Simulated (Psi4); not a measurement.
# Li4H4 ((LiH)4 cube): TD-wB97X/6-31G(d) (spherical functions, save jk yes, sweep point 3)

Aim: the vertical excitations of Li4H4 ((LiH)4 cube). 

The results are computed with Psi4 1.11.

## (1) The structure to begin with

Li4H4 has 8 atoms, charge 0, and is taken as a singlet. The shape comes from GFN1-xTB, which is rough for such elements, and wasn't checked as a minimum.

Bond lengths: Li1–H2 1.832 Å, H2–Li3 1.826 Å, Li1–H4 1.824 Å, Li3–H4 1.837 Å, H4–Li5 1.832 Å, Li1–H6 1.831 Å, Li5–H6 1.833 Å, H2–Li7 1.840 Å, H6–Li7 1.831 Å, Li3–H8 1.825 Å, Li5–H8 1.825 Å, Li7–H8 1.827 Å. Some angles: Li1–H2–Li3 82.9°, Li1–H2–Li7 82.5°, Li3–H2–Li7 82.6°, Li1–H4–Li3 82.8°, Li1–H4–Li5 83.0°, Li3–H4–Li5 82.5°, Li1–H6–Li5 82.8°, Li1–H6–Li7 82.8°, Li5–H6–Li7 82.6°, Li3–H8–Li5 83.0°.

## (2) The vertical excitations at TD-wB97X/6-31G(d) (spherical functions, save jk yes, sweep point 3)

Input file calc.dat:

```
memory 1600 mb

molecule {
  0 1
  Li     2.44396390     0.61533262     1.21925130
  H      1.02236073     2.81561634    -1.04556657
  Li    -1.88265855     1.97725824     0.61901759
  H     -0.37582873     0.12783997     3.14199094
  Li    -0.91695181    -2.47907501     0.92898936
  H      2.12684896    -2.24072386    -0.70842053
  Li     0.34181366    -0.12086688    -2.77905014
  H     -2.75956706    -0.69536252    -1.37623084
  units bohr
  symmetry c1
}

set {
  basis                6-31G*
  puream               true
  scf_type             pk
  dft_radial_points    99
  dft_spherical_points 590
  d_convergence        0.0001
  e_convergence        0.0001
  save_jk              true
}

from psi4.driver.procrouting.response.scf_response import tdscf_excitations
energy_value, wavefunction = energy("wb97x", return_wfn=True)
states = tdscf_excitations(wavefunction, states=4, tda=False)
```

Command:

```console
$ psi4 -i calc.dat -o calc.out -n 1
```

calc.out:

```text
Psi4 1.11 release

   => Loading Basis Set <=

    Name: 6-31G*
    Role: ORBITAL
    Keyword: BASIS

         ---------------------------------------------------------
                                   SCF
                              RKS Reference
                        1 Threads,   1525 MiB Core
         ---------------------------------------------------------

  ==> Geometry <==

    Molecular point group: c1
    Full point group: C1

    Geometry (in Bohr), charge = 0, multiplicity = 1:

       Center              X                  Y                   Z               Mass
    ------------   -----------------  -----------------  -----------------  -----------------
         LI           2.446553965903     0.616708124598     1.221459311329     7.016003436600
         H            1.024950795903     2.816991844598    -1.043358558671     1.007825032230
         LI          -1.880068484097     1.978633744598     0.621225601329     7.016003436600
         H           -0.373238664097     0.129215474598     3.144198951329     1.007825032230
         LI          -0.914361744097    -2.477699505402     0.931197371329     7.016003436600
         H            2.129439025903    -2.239348355402    -0.706212518671     1.007825032230
         LI           0.344403725903    -0.119491375402    -2.776842128671     7.016003436600
         H           -2.756976994097    -0.693987015402    -1.374022828671     1.007825032230

  Running in c1 symmetry.

  Rotational constants: A =      0.34687  B =      0.34639  C =      0.34623 [cm^-1]
  Rotational constants: A =  10398.88467  B =  10384.63144  C =  10379.64362 [MHz]
  Nuclear repulsion =   25.384956689264460

  Charge       = 0
  Multiplicity = 1
  Electrons    = 16
  Nalpha       = 8
  Nbeta        = 8

  ==> Algorithm <==

  SCF Algorithm Type is PK.
  DIIS enabled.
  MOM disabled.
  Fractional occupation disabled.
  Guess Type is SAD.
  Energy threshold   = 1.00e-04
  Density threshold  = 1.00e-04
  Integral threshold = 1.00e-12

  ==> Primary Basis <==

  Basis Set: 6-31G*
    Blend: 6-31G*
    Number of shells: 32
    Number of basis functions: 64
    Number of Cartesian functions: 68
    Spherical Harmonics?: true
    Max angular momentum: 2

  ==> DFT Potential <==

   => LibXC <=

    Version 7.1.2

   => Composite Functional: WB97X <=

    wB97X Hyb-GGA Exchange-Correlation Functional

    Deriv               =              1
    GGA                 =           TRUE
    Meta                =          FALSE

    Exchange Hybrid     =           TRUE
    MP2 Hybrid          =          FALSE

   => Exchange-Correlation Functionals <=

    1.0000   wB97X range-separated functional

   => Exact (HF) Exchange <=

    0.8423            HF,LR [omega = 0.3000]
    0.1577               HF

   => LibXC Density Thresholds  <==

    XC_HYB_GGA_XC_WB97X:  1.00E-14

   => Molecular Quadrature <=

    Radial Scheme          =       TREUTLER
    Pruning Scheme         =           NONE
    Nuclear Scheme         =       TREUTLER

    Blocking Scheme        =         OCTREE
    BS radius alpha        =              1
    Pruning alpha          =              1
    Radial Points          =             99
    Spherical Points       =            590
    Total Points           =         430334
    Total Blocks           =           3180
    Max Points             =            256
    Max Functions          =             64
    Weights Tolerance      =       1.00E-15

  ==> Integral Setup <==

  Using in-core PK algorithm.
   Calculation information:
      Number of atoms:                   8
      Number of AO shells:              32
      Number of primitives:             76
      Number of atomic orbitals:        68
      Number of basis functions:        64

      Integral cutoff                 1.00e-12
      Number of threads:                 1

  Performing in-core PK
  Using 6492720 doubles for integral storage.
  We computed 139656 shell quartets total.
  Whereas there are 139656 unique shell quartets.

  Computing range-separated integrals for PK
  We computed 139656 wK shell quartets total.
  Whereas there are 139656 wK unique shell quartets.

  ==> DiskJK: Disk-Based J/K Matrices <==

    J tasked:                  Yes
    K tasked:                  Yes
    wK tasked:                 Yes
    Omega:               3.000E-01
    Memory [MiB]:              341
    Schwarz Cutoff:          1E-12

  Cached 100.0% of DFT collocation blocks in 0.784 [GiB].

  Minimum eigenvalue in the overlap matrix is 9.0804831139E-04.
  Reciprocal condition number of the overlap matrix is 1.0531485094E-04.
    Using symmetric orthogonalization.

  ==> Pre-Iterations <==

  SCF Guess: Superposition of Atomic Densities via on-the-fly atomic UHF (no occupation information).

   -------------------------
    Irrep   Nso     Nmo
   -------------------------
     A         64      64
   -------------------------
    Total      64      64
   -------------------------

  ==> Iterations <==

                        Total Energy        Delta E     RMS |[F,P]|

   @RKS iter SAD:   -31.68457268819535   -3.16846e+01   0.00000e+00
   @RKS iter   1:   -32.44597926450750   -7.61407e-01   3.70915e-03 DIIS/ADIIS
   @RKS iter   2:   -32.50136186481072   -5.53826e-02   3.77689e-04 DIIS/ADIIS
   @RKS iter   3:   -32.50178123221942   -4.19367e-04   6.84885e-05 DIIS
   @RKS iter   4:   -32.50180912402844   -2.78918e-05   5.59545e-06 DIIS
  Energy and wave function converged.

  ==> Post-Iterations <==

   Electrons on quadrature grid:
      Ntotal   =   15.9999890830 ; deviation = -1.092e-05

    Orbital Energies [Eh]
    ---------------------

    Doubly Occupied:

       1A     -2.051417     2A     -2.048945     3A     -2.048572
       4A     -2.048219     5A     -0.414855     6A     -0.328870
       7A     -0.328178     8A     -0.327777

    Virtual:

       9A      0.045860    10A      0.056676    11A      0.056825
      12A      0.056947    13A      0.084297    14A      0.084378
      15A      0.120004    16A      0.120210    17A      0.120312
      18A      0.145076    19A      0.145101    20A      0.145123
      21A      0.162311    22A      0.172077    23A      0.172415
      24A      0.172447    25A      0.212183    26A      0.212269
      27A      0.312805    28A      0.313226    29A      0.313783
      30A      0.314527    31A      0.350480    32A      0.350575
      33A      0.350806    34A      0.402834    35A      0.402961
      36A      0.403106    37A      0.434000    38A      0.507889
      39A      0.508065    40A      0.508346    41A      0.638102
      42A      0.650001    43A      0.650073    44A      0.703871
      45A      0.704071    46A      0.704299    47A      0.737042
      48A      0.737781    49A      0.738192    50A      0.813600
      51A      0.813940    52A      0.837715    53A      0.838056
      54A      0.838511    55A      1.109148    56A      1.109421
      57A      1.110203    58A      1.246059    59A      1.246310
      60A      1.247060    61A      1.272642    62A      1.494901
      63A      1.499315    64A      1.499518

    Final Occupation by Irrep:
              A
    DOCC [     8 ]
    NA   [     8 ]
    NB   [     8 ]

  @RKS Final Energy:   -32.50180912402844

   => Energetics <=

    Nuclear Repulsion Energy =             25.3849566892644596
    One-Electron Energy =                 -92.9308899207079264
    Two-Electron Energy =                  40.7318033227726062
    DFT Exchange-Correlation Energy =      -5.6876792153575790
    Empirical Dispersion Energy =           0.0000000000000000
    VV10 Nonlocal Energy =                  0.0000000000000000
    Total Energy =                        -32.5018091240284406

Computation Completed

Properties will be evaluated at   0.000000,   0.000000,   0.000000 [a0]

Properties computed using the SCF density matrix

 Multipole Moments:

 ------------------------------------------------------------------------------------
     Multipole            Electronic (a.u.)      Nuclear  (a.u.)        Total (a.u.)
 ------------------------------------------------------------------------------------

 L = 1.  Multiply by 2.5417464519 to convert [e a0] to [Debye]
 Dipole X            :         -0.0291144            0.0137566           -0.0153579
 Dipole Y            :         -0.0161960            0.0073249           -0.0088711
 Dipole Z            :         -0.0251240            0.0117255           -0.0133985
 Magnitude           :                                                    0.0222279

 ------------------------------------------------------------------------------------

	total time  =          5 seconds =       0.08 minutes

******************************************************************************************
**********                               WARNING                                **********
**********       The names of excited state variables changed between 1.5       **********
**********     and 1.6. For a quick solution, remove the symmetry specifier     **********
**********   from the variable name. For full details, see 'Notes on Psivars'   **********
**********                        in the documentation.                         **********
******************************************************************************************

         ---------------------------------------------------------
                         TDSCF excitation energies
         ---------------------------------------------------------

  ==> Options <==

     Residual threshold  : 1.0000e-04
     Initial guess       : denominators
     Reference           : RHF
     Solver type         : RPA (Hamiltonian)

  ==> Requested Excitations <==

      4 singlet states with A symmetry

  ==> Seeking the lowest 4 singlet states with A symmetry

                        Generalized Hamiltonian Solver

  ==> Options <==

    Max number of iterations        = 60
    Eigenvector tolerance           = 1.0000e-04
    Max number of expansion vectors = 800

  => Iterations <=
                              Max[D[value]]     Max[|R|]   # vectors
  HamiltonianSolver iter   1:   2.38058e-01  9.80065e-02     16
  HamiltonianSolver iter   2:   1.30950e-02  2.40406e-02     24
  HamiltonianSolver iter   3:   4.72170e-04  5.14927e-03     32
  HamiltonianSolver iter   4:   1.81067e-05  1.83545e-03     40
  HamiltonianSolver iter   5:   3.58437e-06  1.69995e-03     48
  HamiltonianSolver iter   6:   6.03402e-06  2.17918e-03     56
  HamiltonianSolver iter   7:   1.21807e-05  3.27363e-03     62
  HamiltonianSolver iter   8:   1.46870e-05  3.61244e-03     68
  HamiltonianSolver iter   9:   5.77376e-06  9.28845e-04     70
  HamiltonianSolver iter  10:   4.54423e-07  3.59322e-04     72
  HamiltonianSolver iter  11:   1.13270e-07  2.34910e-04     74
  HamiltonianSolver iter  12:   5.27583e-08  1.50212e-04     76
  HamiltonianSolver iter  13:   1.04827e-08  6.71872e-05     78      Converged

******************************************************************************************
**********                               WARNING                                **********
**********  Length-gauge rotatory strengths are **NOT** gauge-origin invariant  **********
******************************************************************************************

                                    Excitation Energy         Total Energy        Oscillator Strength             Rotatory Strength
     #   Sym: GS->ES (Trans)        au              eV              au          au (length)    au (velocity)    au (length)    au (velocity)
    ---- -------------------- --------------- --------------- --------------- --------------- --------------- --------------- ---------------
     1        A->A (1 A)       0.21207         5.77075        -32.28974        0.0943          0.0895          0.0007          0.0006
     2        A->A (1 A)       0.21255         5.78380        -32.28926        0.0939          0.0890         -0.0038         -0.0037
     3        A->A (1 A)       0.21295         5.79471        -32.28886        0.0912          0.0867          0.0038          0.0037
     4        A->A (1 A)       0.22443         6.10705        -32.27738        0.0000          0.0000          0.0031          0.0023

Contributing excitations and de-excitations
Only contributions with abs(coeff) > 1.00e-01 will be printed:

Excited State    1 (1 A):   0.21207 au   214.85 nm f = 0.0943
  Sums of squares: Xssq =  1.000628e+00; Yssq =  6.281052e-04; Xssq - Yssq =  1.000000e+00
      6a  ->  10a    -0.128556 ( 1.653%)
      7a  ->   9a    -0.349706 (12.229%)
      7a  ->  11a     0.186197 ( 3.467%)
      7a  ->  21a     0.103688 ( 1.075%)
      8a  ->   9a     0.825225 (68.100%)
      8a  ->  10a     0.139753 ( 1.953%)
      8a  ->  12a    -0.142346 ( 2.026%)
      8a  ->  21a    -0.245288 ( 6.017%)

Excited State    2 (1 A):   0.21255 au   214.36 nm f = 0.0939
  Sums of squares: Xssq =  1.000636e+00; Yssq =  6.362872e-04; Xssq - Yssq =  1.000000e+00
      6a  ->   9a    -0.212050 ( 4.497%)
      7a  ->   9a    -0.801950 (64.312%)
      7a  ->  10a     0.177925 ( 3.166%)
      7a  ->  21a     0.239173 ( 5.720%)
      8a  ->   9a    -0.339119 (11.500%)
      8a  ->  11a    -0.189523 ( 3.592%)
      8a  ->  21a     0.101716 ( 1.035%)

Excited State    3 (1 A):   0.21295 au   213.96 nm f = 0.0912
  Sums of squares: Xssq =  1.000649e+00; Yssq =  6.487347e-04; Xssq - Yssq =  1.000000e+00
      6a  ->   9a     0.876442 (76.815%)
      6a  ->  12a     0.213328 ( 4.551%)
      6a  ->  21a    -0.260875 ( 6.806%)
      7a  ->   9a    -0.189959 ( 3.608%)
      8a  ->  10a    -0.132964 ( 1.768%)

Excited State    4 (1 A):   0.22443 au   203.02 nm f = 0.0000
  Sums of squares: Xssq =  1.000114e+00; Yssq =  1.137460e-04; Xssq - Yssq =  1.000000e+00
      6a  ->  10a     0.127537 ( 1.627%)
      6a  ->  13a    -0.110406 ( 1.219%)
      7a  ->  10a     0.558451 (31.187%)
      7a  ->  11a    -0.111427 ( 1.242%)
      7a  ->  13a     0.312102 ( 9.741%)
      7a  ->  17a     0.100945 ( 1.019%)
      7a  ->  22a     0.177710 ( 3.158%)
      8a  ->  11a     0.556994 (31.024%)
      8a  ->  12a    -0.176768 ( 3.125%)
      8a  ->  13a     0.132286 ( 1.750%)
      8a  ->  14a    -0.265021 ( 7.024%)
      8a  ->  16a    -0.101379 ( 1.028%)
      8a  ->  23a    -0.177727 ( 3.159%)

******************************************************************************************
**********                               WARNING                                **********
**********       The names of excited state variables changed between 1.5       **********
**********     and 1.6. For a quick solution, remove the symmetry specifier     **********
**********   from the variable name. For full details, see 'Notes on Psivars'   **********
**********                        in the documentation.                         **********
******************************************************************************************

    Psi4 run time: 0:00:39.04
```

It took 40 s on 1 thread of Intel Xeon 6975P-C (Granite Rapids), shared host; peak memory 1.1 GiB.

The roots found:

```tsv
excited state	energy (eV)	strength	label
1	5.771	0.0943	A 1
2	5.784	0.0939	A 1
3	5.795	0.0912	A 1
4	6.107	0.0000	A 1
```

## (3) What came out

At TD-wB97X/6-31G* (spherical functions, save jk yes, sweep point 3):

```
                                quantity         value
       ground-state or mean-field energy  -32.50181 Eh
 dipole moment (wB97X Kohn–Sham density)        0.06 D
  HOMO energy (wB97X Kohn–Sham orbitals)      -8.92 eV
  LUMO energy (wB97X Kohn–Sham orbitals)       1.25 eV
HOMO–LUMO gap (wB97X Kohn–Sham orbitals)      10.17 eV
                lowest excitation energy       5.77 eV
```

What this shows: The brightest of the 4 transitions from the ground state lies at 5.77 eV (215 nm, f = 0.094).
